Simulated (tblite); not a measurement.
# C5H15NSi2: the cost of one run

Programs: tblite 0.8.0 and PySCF 2.14.0, with density-fitted response routines of our own. Each step states its level of theory. These are calculated values for one molecule, in the gas phase or a continuum, unless marked as measured. Atoms count from 0, in the outputs and in this text.

## Step 1: The molecule as given

23 atoms, charge 0, multiplicity 1; geometry from: force field or distance geometry start.

Bonds of the start (Å): C0–C1 1.52, C1–C2 1.33, C2–C3 1.51, C3–Si4 1.88, Si4–Si5 2.24, Si5–N6 1.80, N6–C7 1.45, C0–H8 1.10, C0–H9 1.11, C0–H10 1.11, C1–H11 1.09, C2–H12 1.10, C3–H13 1.11, C3–H14 1.08, Si4–H15 1.49, Si4–H16 1.46, Si5–H17 1.46, Si5–H18 1.49, N6–H19 1.03, C7–H20 1.11, C7–H21 1.11, C7–H22 1.10.

## Step 2: Geometry optimisation with GFN2-xTB

Job settings and geometry (Å):

```
{"job": {"kind": "relax", "xc": "GFN2-xTB", "basis": "xTB"}, "charge": 0, "multiplicity": 1}
C      4.177200     0.376400     0.325300
C      2.928600     0.033500    -0.475100
C      2.047200    -0.809900     0.050200
C      0.785200    -1.190900    -0.694600
Si    -0.616300    -0.640800     0.430500
Si    -1.682300     1.155300    -0.368400
N     -3.214600     1.249900     0.579400
C     -3.831600    -0.047800     0.424200
H      4.026100     0.176500     1.394200
H      5.056300    -0.188100    -0.058000
H      4.337700     1.469400     0.206500
H      2.795900     0.476500    -1.462100
H      2.171200    -1.252200     1.054500
H      0.699200    -2.289700    -0.785500
H      0.719200    -0.768600    -1.686600
H     -0.086300    -0.265600     1.775900
H     -1.546200    -1.746500     0.645000
H     -2.098900     1.011900    -1.755200
H     -0.882500     2.382900    -0.121100
H     -3.811800     2.038100     0.302000
H     -4.714700     0.095300    -0.239300
H     -4.127500    -0.523800     1.386500
H     -3.135800    -0.714900    -0.099400
```

Run with:

```sh
OMP_NUM_THREADS=1 python probes_run.py task.json out
```

This one command runs all jobs of the session in turn.

**Question.** How long does this first job take on 1 thread of AMD EPYC 9R45, shared host?

About 1.5 s.
